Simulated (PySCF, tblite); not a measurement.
# C3H9BrO2Si: geometry, infrared bands and NMR shifts

Aim: predict the infrared bands and NMR shifts of C3H9BrO2Si (`CCO[Si@H](Br)OC`).

Programs: tblite 0.8.0 and PySCF 2.14.0, with density-fitted response routines of our own. Each step states its level of theory. These are calculated values for one molecule in the gas phase, unless marked as measured. Atoms are numbered from 0 throughout.

**1. The starting structure**

16 atoms, charge 0, multiplicity 1; geometry from: force field or distance geometry start.

Bonds of the start (Å): C0–C1 1.50, C1–O2 1.40, O2–Si3 1.72, Si3–Br4 2.26, Si3–O5 1.73, O5–C6 1.42, C0–H7 1.10, C0–H8 1.11, C0–H9 1.14, C1–H10 1.10, C1–H11 1.12, Si3–H12 1.45, C6–H13 1.13, C6–H14 1.11, C6–H15 1.11.

**2. Relaxing the molecule with GFN2-xTB**

Job settings and geometry (Å):

```
{"job": {"kind": "relax", "xc": "GFN2-xTB", "basis": "xTB"}, "charge": 0, "multiplicity": 1}
C     -2.641000     0.762000    -0.224500
C     -1.459000    -0.087000     0.119800
O     -0.488100     0.064600    -0.873100
Si     0.834600    -0.928900    -0.414200
Br     0.163200    -2.984000     0.255500
O      1.651300    -0.210500     0.926300
C      2.762800     0.503300     0.402900
H     -3.342300     0.202900    -0.860900
H     -2.273000     1.703200    -0.690000
H     -3.238900     1.023700     0.708900
H     -1.068700     0.202100     1.111000
H     -1.766800    -1.166200     0.163300
H      1.814100    -1.046300    -1.481100
H      3.535100    -0.265800     0.103000
H      2.366800     1.068300    -0.467800
H      3.142300     1.167600     1.209500
```

Started as:

```console
OMP_NUM_THREADS=1 python probes_run.py task.json out
```

The driver reads the jobs from task.json and runs them one after another.

Output:

```text
step      E/eV     max force
  0    -681.97135    3.234
  1    -682.31459    1.897
  2    -682.49407    1.317
  3    -682.54817    0.695
  4    -682.61115    0.631
  5    -682.63721    0.589
  6    -682.73380    0.669
  7    -682.77190    0.779
  8    -682.82532    0.735
  9    -682.87404    0.549
 10    -682.92765    0.512
 11    -682.96980    0.452
 12    -683.00145    0.339
 13    -683.02209    0.312
 14    -683.03898    0.385
 15    -683.05332    0.302
 16    -683.06109    0.208
 17    -683.06608    0.181
 18    -683.07143    0.196
 19    -683.07693    0.188
 20    -683.08104    0.133
 21    -683.08333    0.133
 22    -683.08495    0.107
 23    -683.08694    0.143
 24    -683.08915    0.148
 25    -683.09090    0.096
 26    -683.09198    0.078
 27    -683.09276    0.063
 28    -683.09356    0.068
 29    -683.09456    0.069
 30    -683.09561    0.069
 31    -683.09650    0.064
 32    -683.09747    0.078
 33    -683.09886    0.111
 34    -683.10106    0.145
 35    -683.10412    0.157
 36    -683.10746    0.132
 37    -683.11017    0.113
 38    -683.11209    0.095
 39    -683.11386    0.101
 40    -683.11553    0.092
 41    -683.11662    0.071
 42    -683.11715    0.052
 43    -683.11746    0.054
 44    -683.11785    0.052
 45    -683.11880    0.050
 46    -683.11944    0.059
 47    -683.11996    0.055
 48    -683.12027    0.056
 49    -683.12058    0.046
 50    -683.12095    0.055
 51    -683.12140    0.054
 52    -683.12189    0.056
 53    -683.12242    0.061
 54    -683.12300    0.055
 55    -683.12362    0.074
 56    -683.12421    0.070
 57    -683.12471    0.048
 58    -683.12513    0.048
 59    -683.12550    0.048
 60    -683.12587    0.046
 61    -683.12630    0.056
 62    -683.12680    0.058
 63    -683.12729    0.049
 64    -683.12769    0.041
 65    -683.12803    0.043
 66    -683.12836    0.067
 67    -683.12871    0.045
 68    -683.12901    0.034
 69    -683.12921    0.032
 70    -683.12932    0.032
 71    -683.12949    0.029
 72    -683.12962    0.025
 73    -683.12970    0.020
 74    -683.12975    0.018
 75    -683.12980    0.015
 76    -683.12985    0.015
 77    -683.12989    0.016
 78    -683.12992    0.017
 79    -683.12997    0.021
 80    -683.13006    0.025
 81    -683.13020    0.034
 82    -683.13039    0.038
 83    -683.13057    0.042
 84    -683.13075    0.044
 85    -683.13101    0.059
 86    -683.13151    0.078
 87    -683.13219    0.110
 88    -683.13356    0.143
 89    -683.13528    0.118
 90    -683.13630    0.115
 91    -683.13153    0.417
 92    -683.13780    0.058
 93    -683.13844    0.053
 94    -683.13926    0.063
 95    -683.13974    0.189
 96    -683.14094    0.067
 97    -683.14173    0.041
 98    -683.14311    0.068
 99    -683.14367    0.069
100    -683.14435    0.054
101    -683.14488    0.054
102    -683.14540    0.065
103    -683.14527    0.149
104    -683.14609    0.043
105    -683.14628    0.035
106    -683.14673    0.041
107    -683.14705    0.046
108    -683.14750    0.054
109    -683.14787    0.049
110    -683.14803    0.086
111    -683.14830    0.039
112    -683.14856    0.025
113    -683.14891    0.047
114    -683.14905    0.031
115    -683.14924    0.032
116    -683.14940    0.051
117    -683.14953    0.025
118    -683.14962    0.017
119    -683.14971    0.020
120    -683.14976    0.019
121    -683.14981    0.016
122    -683.14986    0.020
123    -683.14992    0.022
124    -683.15000    0.021
125    -683.15009    0.024
126    -683.15019    0.031
127    -683.15028    0.034
128    -683.15045    0.034
129    -683.15114    0.048
130    -683.13929    0.568
131    -683.15165    0.148
132    -683.15216    0.041
133    -683.15340    0.055
134    -683.14371    0.493
135    -683.15442    0.075
136    -683.15533    0.087
137    -683.14661    0.519
138    -683.15694    0.117
139    -683.15821    0.148
140    -683.14980    0.571
141    -683.16077    0.183
142    -683.16260    0.215
143    -683.15761    0.605
144    -683.16802    0.260
145    -683.17142    0.281
146    -683.17773    0.595
147    -683.18875    0.297
148    -683.19961    0.233
149    -683.22811    0.304
150    -683.24272    0.179
151    -683.24894    0.342
152    -683.25331    0.143
153    -683.25537    0.092
154    -683.25831    0.080
155    -683.26053    0.092
156    -683.25744    0.200
157    -683.26228    0.073
158    -683.26310    0.059
159    -683.26607    0.084
160    -683.26702    0.071
161    -683.26800    0.055
162    -683.26850    0.065
163    -683.26883    0.039
164    -683.26900    0.029
165    -683.26915    0.023
166    -683.26923    0.020
167    -683.26930    0.019
168    -683.26935    0.024
169    -683.26941    0.019
170    -683.26946    0.021
171    -683.26951    0.018
172    -683.26956    0.020
173    -683.26961    0.016
174    -683.26967    0.014
175    -683.26973    0.018
176    -683.26979    0.019
177    -683.26984    0.014
178    -683.26989    0.018
179    -683.26996    0.020
180    -683.27003    0.020
181    -683.27010    0.017
182    -683.27014    0.014
183    -683.27019    0.015
184    -683.27024    0.017
185    -683.27030    0.023
186    -683.27037    0.020
187    -683.27043    0.019
188    -683.27050    0.019
189    -683.27060    0.021
190    -683.27072    0.030
191    -683.27084    0.025
192    -683.27096    0.027
193    -683.27107    0.024
194    -683.27118    0.018
195    -683.27126    0.014
196    -683.27131    0.014
197    -683.27133    0.013
198    -683.27136    0.014
199    -683.27138    0.011
200    -683.27140    0.008
```

The steps of the relaxation: (not every step is listed) (the energy doesn't fall at every step)

```tsv
step	energy from step 0 (eV)	largest force (eV/Å)
0	0.0000	3.2338
1	-0.3432	1.8966
2	-0.5227	1.3165
3	-0.5768	0.6951
4	-0.6398	0.6306
5	-0.6659	0.5893
6	-0.7624	0.6692
7	-0.8005	0.7786
8	-0.8540	0.7355
26	-1.1206	0.0779
44	-1.1465	0.0520
62	-1.1554	0.0577
80	-1.1587	0.0252
98	-1.1718	0.0678
116	-1.1780	0.0506
134	-1.1724	0.4933
152	-1.2820	0.1427
170	-1.2981	0.0207
188	-1.2991	0.0193
195	-1.2999	0.0144
196	-1.3000	0.0137
197	-1.3000	0.0133
198	-1.3000	0.0145
199	-1.3000	0.0108
200	-1.3000	0.0085
```

Distances of close pairs at the start and the end, largest changes first:

```tsv
bond	before (Å)	after (Å)	change (Å)
Si3–O5	1.726	1.603	-0.124
O2–Si3	1.717	1.608	-0.109
Si3–Br4	2.263	2.189	-0.074
C0–H9	1.139	1.086	-0.053
C6–H13	1.130	1.092	-0.038
O5–C6	1.421	1.393	-0.027
C1–H11	1.123	1.097	-0.026
C0–H8	1.113	1.088	-0.025
```

The end geometry stands in the next job.

**3. Infrared spectrum with GFN2-xTB**

Job settings and geometry (Å):

```
{"job": {"kind": "ir", "xc": "GFN2-xTB", "basis": "xTB"}, "charge": 0, "multiplicity": 1}
C     -2.433939     0.445752    -0.623239
C     -1.706848     0.202344     0.688679
O     -0.311068     0.201789     0.540882
Si     0.643325    -0.765672    -0.318987
Br     0.104207    -2.856532     0.039974
O      2.137317    -0.716059     0.258927
C      3.019854     0.358702     0.345969
H     -2.263843    -0.382150    -1.307819
H     -2.079529     1.364479    -1.084848
H     -3.500519     0.531504    -0.436565
H     -1.933924     0.996090     1.406846
H     -2.018706    -0.759941     1.112575
H      0.558546    -0.514226    -1.747737
H      3.291183     0.708386    -0.652472
H      2.572267     1.182824     0.903355
H      3.914078     0.011653     0.863050
```

Output:

```text
mode    cm-1     km/mol
  1      30.7      1.64
  2      61.8      3.60
  3      76.6      3.69
  4      87.7      0.07
  5     104.6      1.38
  6     136.1      1.47
  7     217.0      5.64
  8     235.6     18.41
  9     272.0     28.55
 10     286.0     15.83
 11     444.4     26.43
 12     470.1     27.41
 13     702.5    192.38
 14     737.9     82.29
 15     748.6    220.36
 16     825.1    130.96
 17     835.1      5.99
 18     989.0     36.74
 19    1094.4      4.60
 20    1136.1      2.38
 21    1144.0     23.89
 22    1150.2     33.82
 23    1170.5    318.59
 24    1190.0    189.69
 25    1264.8      2.63
 26    1342.5      3.83
 27    1403.3     13.72
 28    1418.6      0.13
 29    1478.2      3.31
 30    1480.9      4.96
 31    1482.2      4.65
 32    1483.8      2.59
 33    1491.8      1.34
 34    2335.7    210.63
 35    2915.5     34.29
 36    2952.3     30.31
 37    2963.9     38.54
 38    2980.6     31.70
 39    3005.9     19.82
 40    3037.6     38.22
 41    3039.6     17.43
 42    3053.2     17.05
```

The strongest bands and the atoms that carry them (share of the mass-weighted mode):

```tsv
cm⁻¹	km/mol	atoms
702	192.4	H12 83 %
738	82.3	H12 73 %
749	220.4	Si3 30 %, H12 23 %, O2 21 %, C1 11 %
825	131.0	Si3 35 %, O5 16 %, C6 15 %
1170	318.6	O2 44 %, C1 32 %
1190	189.7	O5 56 %, C6 27 %
2336	210.6	H12 97 %
2964	38.5	H13 85 %
```

**4. NMR shieldings: PBE0/pcSseg-1**

The job, as its differences from that of step 3:

```diff
@@ -1,2 +1,2 @@
-{"job": {"kind": "ir", "xc": "GFN2-xTB", "basis": "xTB"}, "charge": 0, "multiplicity": 1}
+{"job": {"kind": "nmr", "xc": "PBE0", "basis": "pcSseg-1"}, "charge": 0, "multiplicity": 1}
 C     -2.433939     0.445752    -0.623239
```

With the program's defaults for keys left out, this is: GIAO PBE0/pcSseg-1 NMR shielding, non-relativistic, gas phase.

Output:

```text
coarse grid: 61896 points
cycle   1  E = -3132.7561301852  dE = -2.982e-01  |g| = 1.113e+00  |ddm| = 3.557e+00
cycle   2  E = -3132.5593190029  dE =  1.968e-01  |g| = 1.408e+00  |ddm| = 1.694e+00
cycle   3  E = -3132.8958341492  dE = -3.365e-01  |g| = 2.409e-01  |ddm| = 1.267e+00
cycle   4  E = -3132.9053119885  dE = -9.478e-03  |g| = 4.747e-02  |ddm| = 1.821e-01
cycle   5  E = -3132.9057254290  dE = -4.134e-04  |g| = 1.643e-02  |ddm| = 4.620e-02
cycle   6  E = -3132.9057799127  dE = -5.448e-05  |g| = 4.549e-03  |ddm| = 1.332e-02
cycle   7  E = -3132.9057827821  dE = -2.869e-06  |g| = 1.537e-03  |ddm| = 3.835e-03
final grid: 129392 points
cycle   8  E = -3132.9057044115  dE =  4.909e-07  |g| = 2.324e-03  |ddm| = 2.825e-03
cycle   9  E = -3132.9057029754  dE =  1.436e-06  |g| = 3.708e-03  |ddm| = 3.941e-03
cycle  10  E = -3132.9057053630  dE = -2.388e-06  |g| = 1.844e-04  |ddm| = 2.437e-03
cycle  11  E = -3132.9057053706  dE = -7.549e-09  |g| = 1.405e-05  |ddm| = 1.391e-04
cycle  12  E = -3132.9057053706  dE = -4.275e-11  |g| = 5.281e-06  |ddm| = 1.523e-05
converged SCF energy = -3132.9057053706

GIAO shielding tensors (ppm)
atom      isotropic    diamagn.    paramagn.     s11        s22        s33       span
  0 C      166.455     249.886     -83.431    150.474    164.794    184.097     33.623
  1 C      123.051     240.798    -117.747     91.764    109.218    168.172     76.409
  2 O      255.306     401.634    -146.328    206.840    270.563    288.515     81.674
  3 Si     384.566     881.603    -497.037    351.419    385.741    416.539     65.120
  4 Br    2587.556    3127.487    -539.931   2345.352   2479.799   2937.519    592.167
  5 O      294.917     396.374    -101.458    241.426    314.370    328.954     87.527
  6 C      134.891     243.086    -108.195    108.827    109.860    185.985     77.158
  7 H       30.306      30.803      -0.497     25.697     31.335     33.886      8.190
  8 H       30.276      30.583      -0.307     26.833     28.308     35.686      8.852
  9 H       30.696      27.611       3.085     26.840     27.184     38.063     11.223
 10 H       27.567      29.050      -1.484     22.068     27.006     33.626     11.558
 11 H       27.294      29.743      -2.450     22.705     27.793     31.384      8.679
 12 H       26.232      31.387      -5.155     22.946     23.679     32.070      9.124
 13 H       27.863      28.490      -0.628     23.422     25.246     34.920     11.497
 14 H       27.735      29.949      -2.214     22.543     26.153     34.509     11.966
 15 H       27.715      26.940       0.776     23.032     25.306     34.808     11.776
```

Wall time 72 s (1 thread of Intel Xeon at 2.70GHz, shared host); peak memory 1 GiB.

Shifts follow as δ = σ(reference) − σ, with reference shieldings (ppm) from runs at the same level and on the same kind of geometry: ¹H TMS 31.72, ¹³C TMS 186.9, ²⁹Si TMS 349.2, ¹⁷O H2O 336.1, ⁷⁹Br HBr 2622. The references are single molecules in the gas phase, so shifts against H2O, NH3, PH3, H3PO4 or CFCl3 are not on the usual liquid scales and can be off by tens of ppm. Atoms listed in one row are averaged.

```tsv
atoms	environment	σ (ppm)	δ (ppm)	δ scaled to CDCl3
C1	sp3 CH2 bonded to O	123.1	63.9	60.4
C6	methyl carbon bonded to O	134.9	52.0	48.9
C0	methyl carbon	166.5	20.5	18.1
H12	hydrogen on a silicon bonded to Br, 2 O	26.23	5.49	–
H11	hydrogen on an sp3 CH2 bonded to O	27.29	4.42	4.28
H10	hydrogen on an sp3 CH2 bonded to O	27.57	4.15	4.02
H13, H14, H15	hydrogen on a methyl carbon bonded to O	27.77	3.95	3.83
H7, H8, H9	hydrogen on a methyl carbon	30.43	1.29	1.32
O2	oxygen bonded to C, Si	255.3	80.8	–
O5	oxygen bonded to C, Si	294.9	41.2	–
Si3	silicon bonded to Br, 2 O, H	384.6	-35.4	–
Br4	bromine bonded to Si	2588	34	–
```

The scaled column applies a straight-line fit of computed shieldings to shifts measured in CDCl3, with any fitted terms for Cl, Br or S neighbours (root-mean-square error 0.16 ppm for H, 1.9 ppm for C).

The run also stored atomic charges by several schemes (e):

```tsv
atoms	Mulliken	IAO	Hirshfeld	ESP fit
C0	-0.33	-0.44	-0.12	-0.25
C1	0.06	-0.04	0.01	0.21
O2	-0.62	-0.65	-0.23	-0.29
Si3	1.09	1.27	0.43	0.32
Br4	-0.39	-0.28	-0.12	-0.15
O5	-0.61	-0.64	-0.23	-0.30
C6	0.00	-0.20	-0.03	-0.05
```

Mayer bond orders: C0–C1 1.06, C1–O2 0.86, O2–Si3 1.02, Si3–Br4 0.90, Si3–O5 1.06, O5–C6 0.88.

**5. Outcome**

| quantity | value |
| --- | --- |
| strongest single infrared mode (GFN2-xTB) | 1170 cm⁻¹, 319 km/mol |
| zero-point energy (GFN2-xTB) | 76.2 kcal/mol |
| ¹³C shifts against TMS (PBE0/pcSseg-1) | 63.9, 52.0, 20.5 ppm |
| ¹H shifts against TMS (PBE0/pcSseg-1, means over atoms taken as alike) | 5.49, 4.42, 4.15, 3.95, 1.29 ppm |
| ¹⁷O shifts against H2O (PBE0/pcSseg-1) | 80.8, 41.2 ppm |
| ²⁹Si shifts against TMS (PBE0/pcSseg-1) | -35.4 ppm |
| ⁷⁹Br shifts against HBr (PBE0/pcSseg-1) | 34 ppm |

**Reading.** The optimisation took 200 steps and gained 1.300 eV; among the close pairs (by a distance rule), Si3–O5 changed most, from 1.726 to 1.603 Å. No mode is imaginary among the 42: a minimum at this level. The strongest single mode, at 1170 cm⁻¹, moves mainly O2 and C1. GFN2-xTB is a fitted tight-binding method: band positions and strengths are rough. Its intensities can rank the bands wrongly. The most deshielded carbon is C1 (sp3 CH2 bonded to O), at 63.9 ppm: deshielded by the electronegative neighbour. At PBE0/pcSseg-1: The largest span, 592 ppm, is at Br4, where the paramagnetic term is -540 ppm. Spin-orbit coupling is left out, which matters for shieldings and couplings at and beside the heavy atoms.
